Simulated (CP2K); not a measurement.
# MNDO run of CH3BrOZn (SMILES [OH][Zn][CH2]Br)

Aim: the energy difference between two shapes of CH3BrOZn at MNDO, from 2 runs. 

The results are computed with CP2K 2026.2.

5 further runs of the same task are left out: 2 that didn't finish, 3 set aside as unsound or not needed.

## 1. The structure to begin with

The species is CH3BrOZn (7 atoms), meant as a singlet with charge 0. As SMILES, `[OH][Zn][CH2]Br`. Geometry: a GFN2-xTB relaxation, a rough one for these elements and not checked as a minimum.

Bond lengths: O1–Zn2 1.721 Å, Zn2–C3 2.008 Å, C3–Br4 1.941 Å, O1–H5 0.953 Å, C3–H6 1.084 Å, C3–H7 1.084 Å. Angles: O1–Zn2–C3 139.5°, Zn2–C3–Br4 103.0°, Zn2–O1–H5 130.9°, Zn2–C3–H6 115.0°, Zn2–C3–H7 115.1°, Br4–C3–H6 106.4°, Br4–C3–H7 106.5°, H6–C3–H7 109.9°.

## 2. Energy and forces at MNDO

The input, calc.inp:

```
&GLOBAL
   PROJECT_NAME calc
   RUN_TYPE ENERGY_FORCE
   PRINT_LEVEL MEDIUM
&END
&FORCE_EVAL
   METHOD Quickstep
   &DFT
      CHARGE 0
      MULTIPLICITY 1
      ! Quickstep
      &QS
         METHOD MNDO
         EPS_DEFAULT 1.0E-10
         &SE
            &COULOMB
               CUTOFF [angstrom] 50
               RC_RANGE [angstrom] 0
            &END
            &EXCHANGE
               CUTOFF [angstrom] 50
               RC_RANGE [angstrom] 0
            &END
         &END
      &END
      &POISSON
         PERIODIC NONE
         POISSON_SOLVER ANALYTIC
      &END
      &SCF
         SCF_GUESS ATOMIC
         EPS_SCF 1.0E-06
         MAX_SCF 150
         ADDED_MOS 8
         &DIAGONALIZATION
            ALGORITHM STANDARD
         &END
         &MIXING
            METHOD DIRECT_P_MIXING
            ALPHA 0.4
         &END
         &SMEAR ON
            METHOD FERMI_DIRAC
            ELECTRONIC_TEMPERATURE [K] 300
         &END
      &END
      ! extra output
      &PRINT
         &MOMENTS
            PERIODIC F
            REFERENCE COM
            MAX_MOMENT 1
         &END
         &MO ON
            ENERGIES T
            OCCUPATION_NUMBERS T
            NDIGITS 6
            &EACH
               QS_SCF 0
            &END
            ADD_LAST NUMERIC
         &END
         &HIRSHFELD OFF
         &END
      &END
   &END
   ! structure
   &SUBSYS
      &CELL
         ABC [angstrom] 14.1 13.6 12.7
         PERIODIC NONE
      &END
      &COORD
         O      5.474840     7.897820     5.483585
         Zn     7.141830     7.699800     5.863315
         C      8.349310     6.396290     6.799095
         Br     7.123460     5.011610     7.387785
         H      5.020890     8.588390     5.009235
         H      9.079110     5.909310     6.162625
         H      8.833640     6.777810     7.690765
      &END
   &END
   &PRINT
      &FORCES ON
      &END
   &END
&END
```

Started as:

```bash
OMP_NUM_THREADS=1 cp2k.psmp -i calc.inp > calc.out 2>&1
```

Log:

```text
CP2K| version string:                                       CP2K version 2026.2
 CP2K| Input file name                                                  calc.inp

 GLOBAL| Basis set file name                                           BASIS_SET
 GLOBAL| Potential file name                                           POTENTIAL
 GLOBAL| Coordinate file name                                      __STD_INPUT__
 GLOBAL| Method name                                                        CP2K
 GLOBAL| Project name                                                       calc
 GLOBAL| Run type                                                   ENERGY_FORCE
 GLOBAL| FFT library                                                       FFTW3
 GLOBAL| Diagonalization library                                       ScaLAPACK
 GLOBAL| Global print level                                               MEDIUM
 GLOBAL| Total number of message passing processes                             1
 GLOBAL| Number of threads for this process                                    1
 GLOBAL| CPU model name                                                  UNKNOWN

 CELL| Volume [angstrom^3]:                                          2435.352000
 CELL| Vector a [angstrom]:      14.100     0.000     0.000   |a| =    14.100000
 CELL| Vector b [angstrom]:       0.000    13.600     0.000   |b| =    13.600000
 CELL| Vector c [angstrom]:       0.000     0.000    12.700   |c| =    12.700000
 CELL| Angle (b,c), alpha [degree]:                                    90.000000
 CELL| Angle (a,c), beta  [degree]:                                    90.000000
 CELL| Angle (a,b), gamma [degree]:                                    90.000000
 CELL| Numerically orthorhombic:                                             YES
 CELL| Periodicity                                                          NONE

 GENERATE|  Preliminary Number of Bonds generated:                             0
 GENERATE|  Achieved consistency in connectivity generation.

                                   2008 - 2015

 SEMIEMPIRICAL|                             Coulomb Integral cutoff/taper values
 SEMIEMPIRICAL| Cutoff [a.u.]                                             94.486
 SEMIEMPIRICAL| Taper  [a.u.]                                             94.486
 SEMIEMPIRICAL| Range  [a.u.]                                              0.000

 SEMIEMPIRICAL|                            Exchange Integral cutoff/taper values
 SEMIEMPIRICAL| Cutoff [a.u.]                                             94.486
 SEMIEMPIRICAL| Taper  [a.u.]                                             94.486
 SEMIEMPIRICAL| Range  [a.u.]                                              0.000

 ATOMIC KIND INFORMATION

  1. Atomic kind: O                                     Number of atoms:       1

     Orbital Basis Set                                             Oxygen_STO-6G

       Number of orbital shell sets:                                           2
       Number of orbital shells:                                               2
       Number of primitive Cartesian functions:                               12
       Number of Cartesian basis functions:                                    4
       Number of spherical basis functions:                                    4
       Norm type:                                                              2

     AE Potential information for                                         Oxygen
       Gaussian exponent of the core charge distribution:               3.753049
       Electronic configuration (s p d ...):                       2   4   0   0

  2. Atomic kind: Zn                                    Number of atoms:       1

     Orbital Basis Set                                               Zinc_STO-6G

       Number of orbital shell sets:                                           2
       Number of orbital shells:                                               2
       Number of primitive Cartesian functions:                               12
       Number of Cartesian basis functions:                                    4
       Number of spherical basis functions:                                    4
       Norm type:                                                              2

     AE Potential information for                                           Zinc
       Gaussian exponent of the core charge distribution:               1.280000
       Electronic configuration (s p d ...):                       2   0   0   0

  3. Atomic kind: C                                     Number of atoms:       1

     Orbital Basis Set                                             Carbon_STO-6G

       Number of orbital shell sets:                                           2
       Number of orbital shells:                                               2
       Number of primitive Cartesian functions:                               12
       Number of Cartesian basis functions:                                    4
       Number of spherical basis functions:                                    4
       Norm type:                                                              2

     AE Potential information for                                         Carbon
       Gaussian exponent of the core charge distribution:               3.373250
       Electronic configuration (s p d ...):                       2   2   0   0

  4. Atomic kind: Br                                    Number of atoms:       1

     Orbital Basis Set                                            Bromine_STO-6G

       Number of orbital shell sets:                                           2
       Number of orbital shells:                                               2
       Number of primitive Cartesian functions:                               12
       Number of Cartesian basis functions:                                    4
       Number of spherical basis functions:                                    4
       Norm type:                                                              2

     AE Potential information for                                        Bromine
       Gaussian exponent of the core charge distribution:               1.538935
       Electronic configuration (s p d ...):                       2   5   0   0

  5. Atomic kind: H                                     Number of atoms:       3

     Orbital Basis Set                                           Hydrogen_STO-6G

       Number of orbital shell sets:                                           1
       Number of orbital shells:                                               1
       Number of primitive Cartesian functions:                                6
       Number of Cartesian basis functions:                                    1
       Number of spherical basis functions:                                    1
       Norm type:                                                              2

     AE Potential information for                                       Hydrogen
       Gaussian exponent of the core charge distribution:              12.500000
       Electronic configuration (s p d ...):                       1   0   0   0

 MOLECULE KIND INFORMATION

 All atoms are their own molecule, skipping detailed information

 TOTAL NUMBERS AND MAXIMUM NUMBERS

  Total number of            - Atomic kinds:                                   5
                             - Atoms:                                          7
                             - Shell sets:                                    11
                             - Shells:                                        11
                             - Primitive Cartesian functions:                 66
                             - Cartesian basis functions:                     19
                             - Spherical basis functions:                     19

  Maximum angular momentum of the orbital basis functions:                     1

 MODULE QUICKSTEP: ATOMIC COORDINATES IN ANGSTROM

   Atom Kind Element         X             Y             Z       Z(eff)     Mass
      1    1 O     8      5.474840      7.897820      5.483585   6.0000  15.9994
      2    2 Zn   30      7.141830      7.699800      5.863315   2.0000  65.3800
      3    3 C     6      8.349310      6.396290      6.799095   4.0000  12.0107
      4    4 Br   35      7.123460      5.011610      7.387785   7.0000  79.9040
      5    5 H     1      5.020890      8.588390      5.009235   1.0000   1.0079
      6    5 H     1      9.079110      5.909310      6.162625   1.0000   1.0079
      7    5 H     1      8.833640      6.777810      7.690765   1.0000   1.0079

 SCF PARAMETERS         Density guess:                                    ATOMIC
                        --------------------------------------------------------
                        max_scf:                                             150
                        max_scf_history:                                       0
                        max_diis:                                              4
                        --------------------------------------------------------
                        eps_scf:                                        1.00E-06
                        eps_scf_history:                                0.00E+00
                        eps_diis:                                       1.00E-01
                        eps_eigval:                                     1.00E-05
                        --------------------------------------------------------
                        level_shift [a.u.]:                             0.000000
                        added MOs                                         8    0
                        --------------------------------------------------------
                        Mixing method:                           DIRECT_P_MIXING
                        --------------------------------------------------------
                        Smear method:                                FERMI_DIRAC
                        Electronic temperature [K]:                        300.0
                        Electronic temperature [a.u.]:                  9.50E-04
                        Accuracy threshold:                             1.00E-10
                        --------------------------------------------------------
                        No outer SCF

 PW_GRID| Information for grid number                                          1
 PW_GRID| Cutoff [a.u.]                                                      1.0
 PW_GRID| spherical cutoff:                                                   NO
 PW_GRID|   Bounds   1             -6       5                Points:          12
 PW_GRID|   Bounds   2             -6       5                Points:          12
 PW_GRID|   Bounds   3             -6       5                Points:          12
 PW_GRID| Volume element (a.u.^3)   9.511         Volume (a.u.^3)     16434.5701
 PW_GRID| Grid span                                                    FULLSPACE

 POISSON| Solver                                                        ANALYTIC
 POISSON| Periodicity                                                       NONE

 Extrapolation method: initial_guess

 Number of electrons:                                                         22
 Number of occupied orbitals:                                                 11
 Number of molecular orbitals:                                                19

 Number of orbital functions:                                                 19
 Number of independent orbital functions:                                     19

 SCF WAVEFUNCTION OPTIMIZATION

  Step     Update method      Time    Convergence         Total energy    Change
  ------------------------------------------------------------------------------
     1 P_Mix/Diag. 0.40E+00    0.0     0.75668849       -27.5341499165 -2.75E+01
     2 P_Mix/Diag. 0.40E+00    0.0     0.44148558       -29.0568701008 -1.52E+00
     3 P_Mix/Diag. 0.40E+00    0.0     0.25587197       -30.1115003956 -1.05E+00
     4 P_Mix/Diag. 0.40E+00    0.0     0.17830572       -30.8140671414 -7.03E-01
     5 P_Mix/Diag. 0.40E+00    0.0     0.11786453       -31.2670779377 -4.53E-01
     6 P_Mix/Diag. 0.40E+00    0.0     0.09216532       -31.5523489194 -2.85E-01
     7 DIIS/Diag.  0.66E-02    0.0     0.12340780       -31.7292679885 -1.77E-01
     8 P_Mix/Diag. 0.40E+00    0.0     0.00476476       -32.0074230716 -2.78E-01
     9 DIIS/Diag.  0.42E-03    0.0     0.00256335       -32.0074440858 -2.10E-05
    10 DIIS/Diag.  0.12E-02    0.0     0.00551028       -32.0074835714 -3.95E-05
    11 DIIS/Diag.  0.39E-03    0.0     0.00179454       -32.0074996593 -1.61E-05
    12 DIIS/Diag.  0.77E-04    0.0     0.00097909       -32.0075016446 -1.99E-06
    13 DIIS/Diag.  0.13E-03    0.0     0.00070863       -32.0075015467  9.79E-08
    14 DIIS/Diag.  0.24E-04    0.0     0.00009912       -32.0075018172 -2.71E-07
    15 DIIS/Diag.  0.86E-05    0.0     0.00004363       -32.0075018246 -7.37E-09
    16 DIIS/Diag.  0.23E-05    0.0     0.00001306       -32.0075018255 -9.45E-10
    17 DIIS/Diag.  0.51E-06    0.0     0.00000279       -32.0075018256 -9.16E-11
    18 DIIS/Diag.  0.14E-06    0.0     0.00000041       -32.0075018256 -7.62E-12

  *** SCF run converged in    18 steps ***

  Core-core repulsion energy [eV]:                            983.53872026249587
  Core Hamiltonian energy [eV]:                             -1444.52541841637594
  Two-electron integral energy [eV]:                         -819.96344062589708
  Electronic energy [eV]:                                   -1854.50713872932442
  Electronic entropic energy:                                  -0.00000000000000
  Fermi energy:                                                -0.02636756075444

  Total energy [eV]:                                         -870.96841846682867

  Atomic reference energy [eV]:                               869.93111110386121
  Heat of formation [kcal/mol]:                               -23.92087795533700

 MO| EIGENVALUES AND OCCUPATION NUMBERS
 MO|
 MO|  Index      Eigenvalue [a.u.]        Eigenvalue [eV]             Occupation
 MO|      1              -1.416548             -38.546234               2.000000
 MO|      2              -1.101289             -29.967603               2.000000
 MO|      3              -0.899179             -24.467916               2.000000
 MO|      4              -0.647107             -17.608690               2.000000
 MO|      5              -0.544784             -14.824323               2.000000
 MO|      6              -0.503635             -13.704606               2.000000
 MO|      7              -0.456633             -12.425609               2.000000
 MO|      8              -0.454816             -12.376163               2.000000
 MO|      9              -0.442915             -12.052320               2.000000
 MO|     10              -0.407028             -11.075793               2.000000
 MO|     11              -0.381183             -10.372512               2.000000
 MO|     12               0.006558               0.178465               0.000000
 MO|     13               0.033923               0.923087               0.000000
 MO|     14               0.063752               1.734790               0.000000
 MO|     15               0.086980               2.366847               0.000000
 MO|     16               0.145536               3.960246               0.000000
 MO|     17               0.152909               4.160858               0.000000
 MO|     18               0.196752               5.353904               0.000000
 MO|     19               0.250042               6.803976               0.000000
 MO| Sum:                                                              22.000000
 MO| E(Fermi):           -0.026368 a.u.         -0.717498 eV
 MO| Band gap:            0.387741 a.u.         10.550977 eV

 POPULATION ANALYSIS

  # Atom   Element   Kind        Atomic population                    Net charge
       1      O         1                 6.475559                     -0.475559
       2      Zn        2                 1.519230                      0.480770
       3      C         3                 4.065856                     -0.065856
       4      Br        4                 7.173798                     -0.173798
       5      H         5                 0.803160                      0.196840
       6      H         5                 0.981241                      0.018759
       7      H         5                 0.981156                      0.018844
 # Total charge                          22.000000                     -0.000000

 SE_DIPOLE| Dipole type                                             non-periodic
 SE_DIPOLE| Moment [a.u.]          -0.68701348      -1.48170691       0.73750453
 SE_DIPOLE| Moment [Debye]         -1.74621393      -3.76612294       1.87454935
 SE_DIPOLE| Derivative [a.u.]       0.00000000       0.00000000       0.00000000

 ENERGY| Total FORCE_EVAL ( QS ) energy [hartree]            -32.007501825637178

 FORCES| Atomic forces [hartree/bohr]
 FORCES|   Atom     x               y               z               |f|
 FORCES|      1 -1.56454120E-02  2.68995702E-02 -1.81220875E-02   3.60107740E-02
 FORCES|      2  2.13924519E-02 -2.44433629E-02  1.73507402E-02   3.68261208E-02
 FORCES|      3 -4.34672661E-02  4.48640757E-03 -9.47547883E-03   4.47137090E-02
 FORCES|      4  1.44030457E-02  1.20419078E-02 -4.47709848E-03   1.93002507E-02
 FORCES|      5  9.46629861E-03 -1.99473367E-02  1.31629406E-02   2.57054480E-02
 FORCES|      6  8.49393435E-03 -4.81790124E-03 -8.57156829E-03   1.29934936E-02
 FORCES|      7  5.35694751E-03  5.78071543E-03  1.01325523E-02   1.28367509E-02
 FORCES| Sum     5.55111512E-17 -4.44089210E-16  0.00000000E+00
 FORCES| Total atomic force                                       4.47545209E-16

 MEMORY| Estimated peak process memory [MiB]                                 138

 -------------------------------------------------------------------------------
 ----                             MULTIGRID INFO                            ----
 -------------------------------------------------------------------------------
 total grid count     :          2970              cutoff [a.u.]            1.00

 -------------------------------------------------------------------------------
 -                                                                             -
 -                                T I M I N G                                  -
 -                                                                             -
 -------------------------------------------------------------------------------
 SUBROUTINE                       CALLS  ASD         SELF TIME        TOTAL TIME
                                MAXIMUM       AVERAGE  MAXIMUM  AVERAGE  MAXIMUM
 CP2K                                 1  1.0    0.004    0.004    0.049    0.049
 qs_forces                            1  2.0    0.000    0.000    0.038    0.038
 qs_energies                          1  3.0    0.000    0.000    0.036    0.036
 scf_env_do_scf                       1  4.0    0.000    0.000    0.034    0.034
 scf_env_do_scf_inner_loop           18  5.0    0.001    0.001    0.034    0.034
 qs_scf_new_mos                      18  6.0    0.000    0.000    0.024    0.024
 calculate_dm_sparse                 18  7.0    0.000    0.000    0.015    0.015
 cp_dbcsr_plus_fm_fm_t               18  8.0    0.000    0.000    0.015    0.015
 dbcsr_multiply_generic              18  9.0    0.001    0.001    0.011    0.011
 rebuild_ks_matrix                   19  6.8    0.000    0.000    0.007    0.007
 build_se_fock_matrix                19  7.8    0.000    0.000    0.007    0.007
 qs_ks_update_qs_env                 18  6.0    0.000    0.000    0.007    0.007
 make_m2s                            36 10.0    0.000    0.000    0.006    0.006
 qs_init_subsys                       1  2.0    0.001    0.001    0.006    0.006
 build_fock_matrix_coulomb           19  8.8    0.001    0.001    0.005    0.005
 -------------------------------------------------------------------------------

 -------------------------------------------------------------------------------
```

Wall time 0.44 s (1 thread of Arm Neoverse N1, shared host); peak memory 0.14 GiB.

(Part 1 of 2 ends here.)
